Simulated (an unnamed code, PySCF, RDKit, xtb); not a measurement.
# CuBSiF2: from the formula to a structure, part 2 of 2

Only the formula CuBSiF2 is given. Aim: find the structure of lowest free energy at 298.15 K, then its properties.

xtb, the unnamed code and PySCF; isolated molecules. Earlier steps stand in the parts before.

## 11. c859a at CCSD(T)/def2-SVP

Contents of input.yaml:

```yaml
crystal:
  periodic: [false, false, false]
  atoms:
    - {symbol: B, position_ang: [-4.009799, -0.537096, -2.459312]}
    - {symbol: Cu, position_ang: [-2.219252, -1.543167, 0.700273]}
    - {symbol: F, position_ang: [-4.294127, 0.707350, -2.078831]}
    - {symbol: F, position_ang: [-4.430515, -0.882409, -3.673418]}
    - {symbol: Si, position_ang: [-3.012725, -1.816786, -1.286807]}
basis:
  gaussian:
    orbitals: def2-SVP
total_charge: 0
magnetization:
  spin_polarized: true
  initial_magnetization: 2
correlation:
  method: ccsd_t
  frozen_orbitals: {F: 1, Cu: 5, B: 1, Si: 5}
scf:
  omitted_lower_state_checks: [cluster_reference]
```

Started as:

```console
$ dft run input.yaml --threads 1 --pin off --max-ram 2610MiB --events-out events.jsonl --progress --plain --runs-dir runs
```

Output, cut to the lines that bear on the results:

```text
Warning: RAYON_NUM_THREADS=1 ignored (pool sized by the plan → 1); use --threads N
Functional definition: HF
  name "HF"
[...]
908 factors; integrals over basis functions are off by at most 7.4e-4 eV
[...]
mean field -58531.58823884 eV, -2150.9961936419 hartree, gradient 2.1e-6 eV, S^2 2.026646; 1 other end points of the search recorded, 0 dependent functions left out
13 core orbitals not correlated, not the lowest: weight in the atoms' cores, before any rotation towards them, 1.000 or more for the frozen orbitals, at most 0.000 for the correlated occupied ones
reference -58531.58823884 eV, -2150.9961936419 hartree; 21, 19 occupied and 57, 59 virtual orbitals, 908 factors
second order -24.11281350 eV of doubles, -0.00000000 eV of singles
cycle   1  -22.38723646 eV  change     1.7e0 eV  update   1.8e-1
[...]
cycle  16  -23.53820759 eV  change   -3.3e-5 eV  update   3.1e-5
perturbative correction -0.78884535 eV, -0.0289895320 hartree
Total energy: -58555.91529178 eV, -2151.8901963481 hartree
Checks for a lower state left out: cluster_reference
```

It took 37 s on 1 thread of Intel Xeon 6975P-C (Granite Rapids), shared host; peak memory 0.75 GiB.

For c069a, c486 the log finds that unrestricted Hartree-Fock orbitals lie lower, a sign to watch the closed-shell reference there.

## 12. The ranking

Energies in kcal/mol from c069a; G adds the thermal terms to the CCSD(T)/def2-SVP + MP2/def2-TZVPP - MP2/def2-SVP energy.

```
label                 SMILES     spin  r2SCAN-D4/def2-SVP, relaxed  HF/def2-SVP  MP2/def2-SVP  CCSD(T)/def2-SVP + MP2/def2-TZVPP - MP2/def2-SVP     G  share at equilibrium     T1
c069a  [F][B]([F])[Si][Cu] ‡  singlet                          0.0          0.0           0.0                                               0.0   0.0               100.0 %  0.027
 c486  [F][B]1[Cu][Si]1[F] ‡  singlet                         11.1         28.7          15.4                                               9.7   9.1               < 0.1 %  0.027
c859a          FB(F)[Si][Cu]  triplet                          7.3        -15.2           6.6                                              11.8  11.2               < 0.1 %  0.025
```

‡ marks the bonded skeleton alone, with all bonds drawn single: no Lewis structure was assigned that passes a check against the bond lengths.

Lowest found: c069a, `[F][B]([F])[Si][Cu]` ‡, a singlet of point group Cs. Bond lengths: B1–F3 1.344 Å, B1–F4 1.344 Å, B1–Si5 2.037 Å, Cu2–Si5 2.187 Å. Angles: F3–B1–F4 114.9°, F3–B1–Si5 122.2°, F4–B1–Si5 122.2°, B1–Si5–Cu2 70.9°.

```xyz
5

B    -3.9299   -0.6058   -2.1271
Cu   -2.0107   -1.3361   -0.7873
F    -4.0232    0.7349   -2.1091
F    -3.8734   -1.1538   -3.3532
Si   -4.1337   -1.7320   -0.4418
```

‡ marks the bonded skeleton alone, with all bonds drawn single: no Lewis structure was assigned that passes a check against the bond lengths.

## 13. Density, orbitals and dipole (PBE0/def2-TZVPD)

Contents of input.yaml:

```yaml
basis:
  gaussian: {orbitals: def2-TZVPD}
crystal:
  periodic: [false, false, false]
  atoms:
    - {symbol: B, position_ang: [-3.929915, -0.605817, -2.127147]}
    - {symbol: Cu, position_ang: [-2.010735, -1.336070, -0.787312]}
    - {symbol: F, position_ang: [-4.023159, 0.734918, -2.109133]}
    - {symbol: F, position_ang: [-3.873361, -1.153800, -3.353156]}
    - {symbol: Si, position_ang: [-4.133699, -1.732018, -0.441767]}
output: {forces: true, orbitals: {seedname: orbitals}}
hamiltonian: {xc: {name: PBE0}}
```

Started as:

```console
$ dft run input.yaml --threads 1 --pin off --max-ram 2610MiB --events-out events.jsonl --progress --plain --runs-dir runs
```

Output, cut to the lines that bear on the results:

```text
Warning: RAYON_NUM_THREADS=1 ignored (pool sized by the plan → 1); use --threads N
Functional definition: PBE0
  name "PBE0"
[...]
1403 factors; their error is unknown
[...]
mean field -58617.02004174 eV, -2154.1357544906 hartree, gradient 2.8e-5 eV, S^2 0.000000; 0 other end points of the search recorded, 0 dependent functions left out
[...]
reference -58617.02008243 eV, -2154.1357559861 hartree; 33, 33 occupied and 175, 175 virtual orbitals, 1403 factors
Total energy: -58617.02008243 eV, -2154.1357559861 hartree
Atom 0 at    -3.929915    -0.605817    -2.127147 Å, force    -0.309045     0.119347    -0.218315 eV/Å
Atom 1 at    -2.010735    -1.336070    -0.787312 Å, force     0.646881     0.015417     0.054483 eV/Å
Atom 2 at    -4.023159     0.734918    -2.109133 Å, force     0.054800    -0.207635    -0.017074 eV/Å
Atom 3 at    -3.873361    -1.153800    -3.353156 Å, force     0.030211     0.102339     0.187120 eV/Å
Atom 4 at    -4.133699    -1.732018    -0.441767 Å, force    -0.422847    -0.029468    -0.006214 eV/Å
Dipole moment:     0.482612    -0.144798     0.277943 e Å
```

Wall time 8.4 s (1 thread of Intel Xeon 6975P-C (Granite Rapids), shared host); peak memory 0.57 GiB.

## 14. Frequencies after a tight-binding relaxation (GFN2-xTB)

Contents of start.xyz:

```xyz
5
c069a
B     -3.929915    -0.605817    -2.127147
Cu    -2.010735    -1.336070    -0.787312
F     -4.023159     0.734918    -2.109133
F     -3.873361    -1.153800    -3.353156
Si    -4.133699    -1.732018    -0.441767
```

Started as:

```console
$ xtb start.xyz --gfn 2 --ohess tight
```

Output, cut to the lines that bear on the results:

```text
* xtb version 6.7.1
[...]
          :  # basis functions                  32          :
[...]
          :  # electrons                        32          :
[...]
          :  Hamiltonian                  GFN2-xTB          :
[...]
          :  net charge                          0          :
          :  unpaired electrons                  0          :
[...]
   *** convergence criteria satisfied after 15 iterations ***
[...]
   *** GEOMETRY OPTIMIZATION CONVERGED AFTER 16 ITERATIONS ***
[...]
   *** convergence criteria satisfied after 3 iterations ***
[...]
         ::                     SUMMARY                     ::
         :::::::::::::::::::::::::::::::::::::::::::::::::::::
         :: total energy             -16.323779763867 Eh    ::
         :: gradient norm              0.000076936248 Eh/a0 ::
         :: HOMO-LUMO gap              1.228830372893 eV    ::
         ::.................................................::
         :: SCC energy               -16.369281317834 Eh    ::
         :: -> isotropic ES            0.064829237041 Eh    ::
         :: -> anisotropic ES         -0.000479097398 Eh    ::
         :: -> anisotropic XC         -0.029895553609 Eh    ::
         :: -> dispersion             -0.002779619388 Eh    ::
         :: repulsion energy           0.045501553967 Eh    ::
         :: add. restraining           0.000000000000 Eh    ::
         :: total charge              -0.000000000000 e     ::
         :::::::::::::::::::::::::::::::::::::::::::::::::::::
[...]
        16        2.0000           -0.2985969              -8.1252 (HOMO)
        17                         -0.2534383              -6.8964 (LUMO)
[...]
     #   Z          covCN         q      C6AA      α(0)
     1   5 B        2.392     0.401    20.352     8.368
     2  29 Cu       0.957     0.173   147.204    27.668
     3   9 F        0.723    -0.321    12.568     4.186
     4   9 F        0.723    -0.321    12.568     4.186
     5  14 Si       1.908     0.067   200.504    30.095
[...]
          | TOTAL ENERGY              -16.323779763867 Eh   |
          | TOTAL ENTHALPY            -16.306628365478 Eh   |
          | TOTAL FREE ENERGY         -16.346041279269 Eh   |
          | GRADIENT NORM               0.000076793258 Eh/α |
[...]
```

## 15. Electronic excitations (TD-CAM-B3LYP/def2-SVPD)

An in-house driver calls PySCF's response routines at TD-CAM-B3LYP/def2-SVPD; it has no typed input.

Output:

```text
coarse grid: 29632 points
cycle   1  E = -2153.6885917674  dE =  4.865e-01  |g| = 1.876e+00  |ddm| = 3.511e+00
cycle   2  E = -2153.0857907153  dE =  6.028e-01  |g| = 2.431e+00  |ddm| = 5.963e+00
cycle   3  E = -2154.1655860358  dE = -1.080e+00  |g| = 1.918e-01  |ddm| = 4.481e+00
cycle   4  E = -2154.1724154281  dE = -6.829e-03  |g| = 5.614e-02  |ddm| = 2.948e-01
cycle   5  E = -2154.1732661660  dE = -8.507e-04  |g| = 2.055e-02  |ddm| = 1.252e-01
cycle   6  E = -2154.1734221366  dE = -1.560e-04  |g| = 1.318e-02  |ddm| = 4.064e-02
cycle   7  E = -2154.1734754410  dE = -5.330e-05  |g| = 6.744e-03  |ddm| = 3.194e-02
cycle   8  E = -2154.1734923200  dE = -1.688e-05  |g| = 7.228e-04  |ddm| = 2.511e-02
cycle   9  E = -2154.1734927922  dE = -4.722e-07  |g| = 5.867e-04  |ddm| = 4.027e-03
final grid: 59384 points
cycle  10  E = -2154.1734850108  dE =  8.873e-08  |g| = 1.133e-03  |ddm| = 2.384e-03
cycle  11  E = -2154.1734843296  dE =  6.812e-07  |g| = 2.495e-03  |ddm| = 4.248e-03
cycle  12  E = -2154.1734852044  dE = -8.748e-07  |g| = 8.367e-05  |ddm| = 2.866e-03
cycle  13  E = -2154.1734852068  dE = -2.381e-09  |g| = 1.640e-05  |ddm| = 1.585e-04
cycle  14  E = -2154.1734852073  dE = -5.575e-10  |g| = 8.946e-06  |ddm| = 8.716e-05
converged SCF energy = -2154.1734852073

Static polarisability (au): isotropic 79.583, principal 58.463 78.465 101.820

Singlet excitations
state   eV       nm        f      main configurations
  1   1.6723    741.4   0.00162   H->L 0.97
  2   2.2385    553.9   0.00353   H-1->L 0.97
  3   3.3229    373.1   0.06837   H->L+1 0.52, H-1->L+1 0.34
  4   3.6583    338.9   0.10620   H-1->L+1 0.51, H->L+1 0.29, H-4->L+1 0.10
  5   3.9881    310.9   0.00080   H-2->L 0.94
  6   3.9975    310.2   0.00016   H-3->L 0.96
  7   4.2239    293.5   0.01427   H-4->L 0.94
  8   4.2724    290.2   0.00000   H-2->L+1 0.94

Triplet excitations (Tamm-Dancoff, eV): 1.0732 1.4005 2.4974
```

The roots found:

| excited state | energy (eV) | strength |
| --- | --- | --- |
| 1 | 1.672 | 0.0016 |
| 2 | 2.239 | 0.0035 |
| 3 | 3.323 | 0.0684 |
| 4 | 3.658 | 0.1062 |
| 5 | 3.988 | 0.0008 |
| 6 | 3.998 | 0.0002 |
| 7 | 4.224 | 0.0143 |
| 8 | 4.272 | 0.0000 |

## 16. NMR shieldings (GIAO PBE0/pcSseg-1)

An in-house driver calls PySCF's response routines at GIAO PBE0/pcSseg-1; it has no typed input.

Output:

```text
coarse grid: 29632 points
cycle   1  E = -2150.8309655530  dE =  2.967e+00  |g| = 5.385e+00  |ddm| = 2.800e+00
cycle   2  E = -2136.9884503416  dE =  1.384e+01  |g| = 1.080e+01  |ddm| = 7.575e+00
cycle   3  E = -2153.1368224143  dE = -1.615e+01  |g| = 2.695e+00  |ddm| = 6.624e+00
cycle   4  E = -2152.9949674342  dE =  1.419e-01  |g| = 1.931e+00  |ddm| = 2.615e+00
cycle   5  E = -2153.8065358041  dE = -8.116e-01  |g| = 2.753e-01  |ddm| = 1.788e+00
cycle   6  E = -2153.8012213857  dE =  5.314e-03  |g| = 3.370e-01  |ddm| = 6.154e-01
cycle   7  E = -2153.8235790522  dE = -2.236e-02  |g| = 5.267e-02  |ddm| = 2.812e-01
cycle   8  E = -2153.8239723002  dE = -3.932e-04  |g| = 5.067e-03  |ddm| = 4.214e-02
cycle   9  E = -2153.8239798906  dE = -7.590e-06  |g| = 2.405e-03  |ddm| = 1.043e-02
final grid: 59384 points
cycle  10  E = -2153.8239844547  dE =  5.262e-07  |g| = 3.800e-03  |ddm| = 6.825e-03
cycle  11  E = -2153.8239804224  dE =  4.032e-06  |g| = 8.156e-03  |ddm| = 8.321e-03
cycle  12  E = -2153.8239860555  dE = -5.633e-06  |g| = 1.741e-03  |ddm| = 3.772e-03
cycle  13  E = -2153.8239866085  dE = -5.531e-07  |g| = 1.489e-04  |ddm| = 1.822e-03
cycle  14  E = -2153.8239866114  dE = -2.875e-09  |g| = 7.172e-05  |ddm| = 1.057e-04
cycle  15  E = -2153.8239866123  dE = -9.090e-10  |g| = 1.886e-05  |ddm| = 7.348e-05
converged SCF energy = -2153.8239866123

GIAO shielding tensors (ppm)
atom      isotropic    diamagn.    paramagn.     s11        s22        s33       span
  0 B       50.882     195.157    -144.275     -5.548     53.755    104.439    109.988
  1 Cu    1268.749    2407.365   -1138.615    906.242   1377.903   1522.103    615.861
  2 F      204.376     470.720    -266.344     56.550    172.870    383.707    327.156
  3 F      204.372     466.786    -262.415     56.543    172.870    383.702    327.159
  4 Si    -927.164     876.907   -1804.071  -2033.116  -1394.709    646.332   2679.448
```

Isotropic shieldings (absolute, not shifts):

```csv
atoms,shielding (ppm)
B1,50.9
Cu2,1268.7
F3,204.4
F4,204.4
Si5,-927.2
```

## 17. The cation at the same geometry (PBE0/def2-TZVPD)

Edit input.yaml of step 13 so:

```diff
@@ -1,3 +1 @@
-basis:
-  gaussian: {orbitals: def2-TZVPD}
 crystal:
@@ -10,3 +8,10 @@
     - {symbol: Si, position_ang: [-4.133699, -1.732018, -0.441767]}
-output: {forces: true, orbitals: {seedname: orbitals}}
-hamiltonian: {xc: {name: PBE0}}
+basis:
+  gaussian:
+    orbitals: def2-TZVPD
+hamiltonian:
+  xc: pbe0
+total_charge: 1
+magnetization:
+  spin_polarized: true
+  initial_magnetization: 1
```

Started as:

```console
$ dft run input.yaml --threads 1 --pin off --max-ram 2610MiB --events-out events.jsonl --progress --plain --runs-dir runs
```

Output:

```text
Warning: RAYON_NUM_THREADS=1 ignored (pool sized by the plan → 1); use --threads N
[... 2 set-up lines as earlier in the session ...]
  parameter a = 0.25
  parameter kappa = 0.804
  parameter beta = 0.06672455060314922
  exchange = (1 - a)*pbe_x(kappa = kappa, mu = beta*pi^2/3) + a*exact_x
  correlation = pbe_c(beta = beta)
1403 factors; their error is unknown
mean field evaluation 1: about -58585.4881 eV, gradient 1.0e2 eV
mean field evaluation 2: about -57590.5125 eV, gradient 4.2e2 eV
mean field evaluation 4: about -58603.1909 eV, gradient 3.7e1 eV
mean field evaluation 8: about -58608.1400 eV, gradient 8.8e-1 eV
mean field evaluation 16: about -58608.3681 eV, gradient 6.0e-3 eV
mean field evaluation 32: about -58608.4738 eV, gradient 4.2e-1 eV
mean field -58608.50326555 eV, -2153.8227687386 hartree, gradient 2.4e-5 eV, S^2 0.760038; 4 other end points of the search recorded, 0 dependent functions left out
reference -58608.50331055 eV, -2153.8227703922 hartree; 33, 32 occupied and 175, 176 virtual orbitals, 1403 factors
Total energy: -58608.50331055 eV, -2153.8227703922 hartree
```

It took 33 s on 1 thread of Intel Xeon 6975P-C (Granite Rapids), shared host; peak memory 1 GiB.

Difference from the parent: 8.52 eV.

## 18. The anion at the same geometry (PBE0/def2-TZVPD)

Edit input.yaml of step 17 so:

```diff
@@ -11,5 +11,3 @@
     orbitals: def2-TZVPD
-hamiltonian:
-  xc: pbe0
-total_charge: 1
+total_charge: -1
 magnetization:
@@ -17 +15,5 @@
   initial_magnetization: 1
+hamiltonian:
+  xc: pbe0
+scf:
+  lower_state_search: "off"
```

Started as:

```console
$ dft run input.yaml --threads 1 --pin off --max-ram 2610MiB --events-out events.jsonl --progress --plain --runs-dir runs
```

Output, cut to the lines that bear on the results:

```text
Warning: RAYON_NUM_THREADS=1 ignored (pool sized by the plan → 1); use --threads N
[... 2 set-up lines as earlier in the session ...]
[...]
1403 factors; their error is unknown
[...]
mean field -58618.70431390 eV, -2154.1976503509 hartree, gradient 5.1e-6 eV, S^2 0.758745; 0 other end points of the search recorded, 0 dependent functions left out
reference -58618.70434969 eV, -2154.1976516661 hartree; 34, 33 occupied and 174, 175 virtual orbitals, 1403 factors
Total energy: -58618.70434969 eV, -2154.1976516661 hartree
Checks for a lower state left out: stability, starts, cluster_reference, orbital_swaps, neighbouring_geometries, increment
```

It took 8.7 s on 1 thread of Intel Xeon 6975P-C (Granite Rapids), shared host; peak memory 0.61 GiB.

Parent less the species with the added electron: 1.68 eV.

## 19. The triplet at the same geometry (PBE0/def2-TZVPD)

Contents of input.yaml:

```yaml
crystal:
  periodic: [false, false, false]
  atoms:
    - symbol: B
      position_ang: [-3.929915, -0.605817, -2.127147]
    - symbol: Cu
      position_ang: [-2.010735, -1.336070, -0.787312]
    - symbol: F
      position_ang: [-4.023159, 0.734918, -2.109133]
    - symbol: F
      position_ang: [-3.873361, -1.153800, -3.353156]
    - symbol: Si
      position_ang: [-4.133699, -1.732018, -0.441767]
basis:
  gaussian:
    orbitals: def2-TZVPD
magnetization:
  spin_polarized: true
  initial_magnetization: 2
hamiltonian:
  xc: pbe0
```

Started as:

```console
$ dft run input.yaml --threads 1 --pin off --max-ram 2610MiB --events-out events.jsonl --progress --plain --runs-dir runs
```

Output, cut to the lines that bear on the results:

```text
Warning: RAYON_NUM_THREADS=1 ignored (pool sized by the plan → 1); use --threads N
[... 7 set-up lines as earlier in the session ...]
1403 factors; their error is unknown
mean field evaluation 1: about -58610.8595 eV, gradient 4.5e1 eV
mean field evaluation 2: about -58542.7319 eV, gradient 2.0e2 eV
mean field evaluation 4: about -58615.6794 eV, gradient 6.0e0 eV
mean field evaluation 8: about -58615.7779 eV, gradient 2.8e-1 eV
mean field evaluation 16: about -58615.9366 eV, gradient 6.3e-2 eV
mean field evaluation 32: about -58615.9367 eV, gradient 5.2e-5 eV
mean field -58615.93666864 eV, -2154.0959412636 hartree, gradient 7.5e-6 eV, S^2 2.014283; 2 other end points of the search recorded, 0 dependent functions left out
reference -58615.93671332 eV, -2154.0959429056 hartree; 34, 32 occupied and 174, 176 virtual orbitals, 1403 factors
Total energy: -58615.93671332 eV, -2154.0959429056 hartree
```

Run time: 32 s. Hardware: 1 thread of Intel Xeon 6975P-C (Granite Rapids), shared host; peak memory 1 GiB.

It lies 1.08 eV above the singlet.

## 20. Summary of results

This closing draws on all 2 parts.

| quantity | value |
| --- | --- |
| lowest structure found | [F][B]([F])[Si][Cu] ‡, singlet, Cs |
| next finalist | [F][B]1[Cu][Si]1[F] ‡, singlet, 9.1 kcal/mol higher in G |
| share at equilibrium, among the finalists | 100.0 % |
| funnel | 29 starts, 13 minima at GFN2-xTB, 13 screening runs, 3 relaxed, 3 ranked |
| harmonic wavenumbers, lowest and highest (r2SCAN-D4/def2-SVP) | 87 and 1273 cm⁻¹ |
| rotational constants, same geometry | 0.1282, 0.06112, 0.05443 cm⁻¹ |
| dipole moment (PBE0/def2-TZVPD) | 2.76 D |
| HOMO energy (PBE0/def2-TZVPD) | -6.53 eV |
| LUMO energy (PBE0/def2-TZVPD) | -3.35 eV |
| HOMO–LUMO gap (PBE0/def2-TZVPD) | 3.19 eV |
| lowest excitation (TD-CAM-B3LYP/def2-SVPD) | 1.67 eV (f = 0.002) |
| strongest of the states computed, same level | 3.66 eV (f = 0.106) |
| lowest triplet excitation, same level, Tamm-Dancoff | 1.07 eV |
| vertical ionisation energy | 8.52 eV |
| vertical electron affinity | 1.68 eV |
| vertical triplet less singlet | +1.08 eV |

In words: The lowest structure found is `[F][B]([F])[Si][Cu]` ‡. The margin of 9.1 kcal/mol over the next finalist is beyond the usual error of the last level; it says nothing of structures that weren't ranked. r2SCAN-D4/def2-SVP, relaxed and MP2/def2-SVP already put its bonding pattern lowest among the structures in one piece; HF/def2-SVP favours the triplet FB(F)[Si][Cu]. A large T1 diagnostic among the finalists warns that one reference determinant may not suffice. It concerns: the winner; the finalist [F][B]1[Cu][Si]1[F] ‡ (singlet). The search is not exhaustive (a finite list of starts, one conformer a finalist), so a lower isomer can't be ruled out.

‡ marks the bonded skeleton alone, with all bonds drawn single: no Lewis structure was assigned that passes a check against the bond lengths.
